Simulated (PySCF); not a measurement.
# One shape, several levels: C6H7N (4-methylpyridine)

We compute a comparison of 6 runs (BLYP/6-31G*, PBE/6-31G*, SVWN5/6-31G*, TPSS/6-31G*, r2SCAN/6-31G*, revPBE/6-31G*) of C6H7N (4-methylpyridine). The job is set up through a Python script.

The results are computed with PySCF 2.14.0.

1 further run of the same task is left out (set aside as unsound or not needed).

### 1 The structure to begin with

C6H7N has 14 atoms, charge 0, and is taken as a singlet. SMILES: `Cc1ccncc1`. The shape is that of a GFN2-xTB optimisation.

Bond lengths: C1–C2 1.496 Å, C2–C3 1.390 Å, C3–C4 1.385 Å, C4–N5 1.322 Å, N5–C6 1.323 Å, C2–C7 1.391 Å, C6–C7 1.385 Å, C1–H8 1.088 Å, C1–H9 1.091 Å, C1–H10 1.088 Å, C3–H11 1.080 Å, C4–H12 1.083 Å, C6–H13 1.082 Å, C7–H14 1.080 Å. Some angles: C1–C2–C3 121.4°, C1–C2–C7 121.3°, C3–C2–C7 117.3°, C2–C3–C4 119.0°, C3–C4–N5 123.6°, C4–N5–C6 117.6°, N5–C6–C7 123.5°, C2–C7–C6 119.0°, C2–C1–H8 110.9°, C2–C1–H9 109.7°.

### 2 The energy at BLYP/6-31G(d) (spherical functions) (run 1)

Input file calc.py:

```python
from pyscf import gto, dft

mol = gto.M(
    atom=[
    ('C', (0.544180, -1.233340, 1.487390)),
    ('C', (0.149110, -0.318040, 0.372170)),
    ('C', (-0.658060, -0.755690, -0.672020)),
    ('C', (-1.011360, 0.139740, -1.668400)),
    ('N', (-0.622080, 1.402610, -1.687380)),
    ('C', (0.146140, 1.822260, -0.695990)),
    ('C', (0.556940, 1.011880, 0.348860)),
    ('H', (0.605320, -2.262700, 1.141520)),
    ('H', (-0.202550, -1.187990, 2.281110)),
    ('H', (1.502450, -0.939760, 1.909640)),
    ('H', (-1.003980, -1.778080, -0.707690)),
    ('H', (-1.637270, -0.168400, -2.496210)),
    ('H', (0.445240, 2.861380, -0.746300)),
    ('H', (1.185920, 1.406120, 1.133310)),
],
    basis='6-31g*',
    charge=0,
    verbose=3,
    max_memory=1860,
)

myscf = dft.RKS(mol, xc='blyp')
myscf.conv_tol = 1e-10
myscf.grids.level = 5
myscf.kernel()
if not myscf.converged:
    myscf = myscf.newton().run(myscf.mo_coeff, myscf.mo_occ)

energy = myscf.e_tot
print('E = %.10f Eh' % energy)
```

Started as:

```bash
$ OMP_NUM_THREADS=1 python calc.py
```

The log of the run:

```text
converged SCF energy = -287.459918245529
E = -287.4599182455 Eh
```

Wall time 33 s (1 thread of Intel Xeon Platinum 8488C (Sapphire Rapids), shared host); peak memory 0.62 GiB.

### 3 The energy at PBE/6-31G(d) (spherical functions) (run 2)

Input file job.py:

```python
from pyscf import gto, dft

mol = gto.Mole()
mol.atom = '''
C      1.028351    -2.330675     2.810760
C      0.281777    -0.601008     0.703299
C     -1.243553    -1.428047    -1.269934
C     -1.911193     0.264070    -3.152819
N     -1.175561     2.650549    -3.188686
C      0.276165     3.443572    -1.315230
C      1.052464     1.912176     0.659250
H      1.143889    -4.275883     2.157160
H     -0.382764    -2.244976     4.310673
H      2.839219    -1.775889     3.608697
H     -1.897247    -3.360084    -1.337340
H     -3.093992    -0.318230    -4.717153
H      0.841382     5.407225    -1.410303
H      2.241064     2.657182     2.141646
'''
mol.unit = 'bohr'
mol.verbose = 4
mol.max_memory = 1860
mol.basis = '6-31g*'
mol.charge = 0
mol.build()

mf = dft.RKS(mol, xc='pbe')
mf.grids.level = 5
mf.conv_tol = 1e-10
mf.kernel()
if not mf.converged:
    mf = mf.newton().run(mf.mo_coeff, mf.mo_occ)

e_final = mf.e_tot
print(f'total energy: {e_final:.8f} hartree')
```

Started as:

```bash
$ OMP_NUM_THREADS=1 python job.py
```

The log of the run:

```text
PySCF version 2.14.0

[... 87 lines left out ...]
converged SCF energy = -287.220345844982
total energy: -287.22034584 hartree
```

Wall time 33 s (1 thread of Intel Xeon Platinum 8488C (Sapphire Rapids), shared host); peak memory 0.62 GiB.

Runs 3 to 5 aren't shown in full; the table further down has their settings and results.

### 4 The energy at revPBE/6-31G(d) (spherical functions) (run 6)

Input file calc.py:

```python
from pyscf import gto, dft

molecule = gto.M(
    atom='''
C    0.544180  -1.233340   1.487390
C    0.149110  -0.318040   0.372170
C   -0.658060  -0.755690  -0.672020
C   -1.011360   0.139740  -1.668400
N   -0.622080   1.402610  -1.687380
C    0.146140   1.822260  -0.695990
C    0.556940   1.011880   0.348860
H    0.605320  -2.262700   1.141520
H   -0.202550  -1.187990   2.281110
H    1.502450  -0.939760   1.909640
H   -1.003980  -1.778080  -0.707690
H   -1.637270  -0.168400  -2.496210
H    0.445240   2.861380  -0.746300
H    1.185920   1.406120   1.133310
''',
    verbose=4,
    basis='6-31g*',
    max_memory=1860,
)

mf = dft.RKS(molecule)
mf.xc = 'revpbe'
mf.conv_tol = 1e-10
mf.grids.level = 5
mf.kernel()
if not mf.converged:
    mf = mf.newton().run(mf.mo_coeff, mf.mo_occ)

energy = mf.e_tot
print('Final energy', energy)
```

Started as:

```bash
$ OMP_NUM_THREADS=1 python calc.py
```

The log of the run:

```text
PySCF version 2.14.0

[... 86 lines left out ...]
converged SCF energy = -287.51398147036
Final energy -287.51398147036036
```

Run time: 34 s. Hardware: 1 thread of Intel Xeon Platinum 8488C (Sapphire Rapids), shared host; peak memory 0.62 GiB.

### 5 Overview of the runs

```csv
run,level,energy (Eh),dipole moment (D),HOMO energy (eV),LUMO energy (eV),wall time
1,BLYP/6-31G* (spherical functions),-287.459918,2.52,-5.19,-0.93,33 s
2,PBE/6-31G* (spherical functions),-287.220346,2.56,-5.36,-1.15,33 s
3,SVWN5/6-31G* (spherical functions),-284.987829,2.65,-5.42,-1.34,22 s
4,TPSS/6-31G* (spherical functions),-287.648836,2.55,-5.51,-1.02,64 s
5,r2SCAN/6-31G* (spherical functions),-287.421495,2.63,-5.76,-1.05,54 s
6,revPBE/6-31G* (spherical functions),-287.513981,2.54,-5.33,-1.09,34 s
```

### 6 What came out

| quantity | value |
| --- | --- |
| run 6: total energy | -287.51398 Eh |
| run 6: dipole moment | 2.54 D |
| run 6: HOMO energy | -5.33 eV |
| run 6: LUMO energy | -1.09 eV |
| run 6: HOMO–LUMO gap | 4.24 eV |

What this shows: The dipole moment (its size) runs from 2.52 D (BLYP/6-31G*) to 2.65 D (SVWN5/6-31G*). The HOMO–LUMO gap runs from 4.08 eV (SVWN5/6-31G*) to 4.70 eV (r2SCAN/6-31G*). Totals of different functionals can't be ranked against each other. All runs together took 4 min, the longest 64 s.
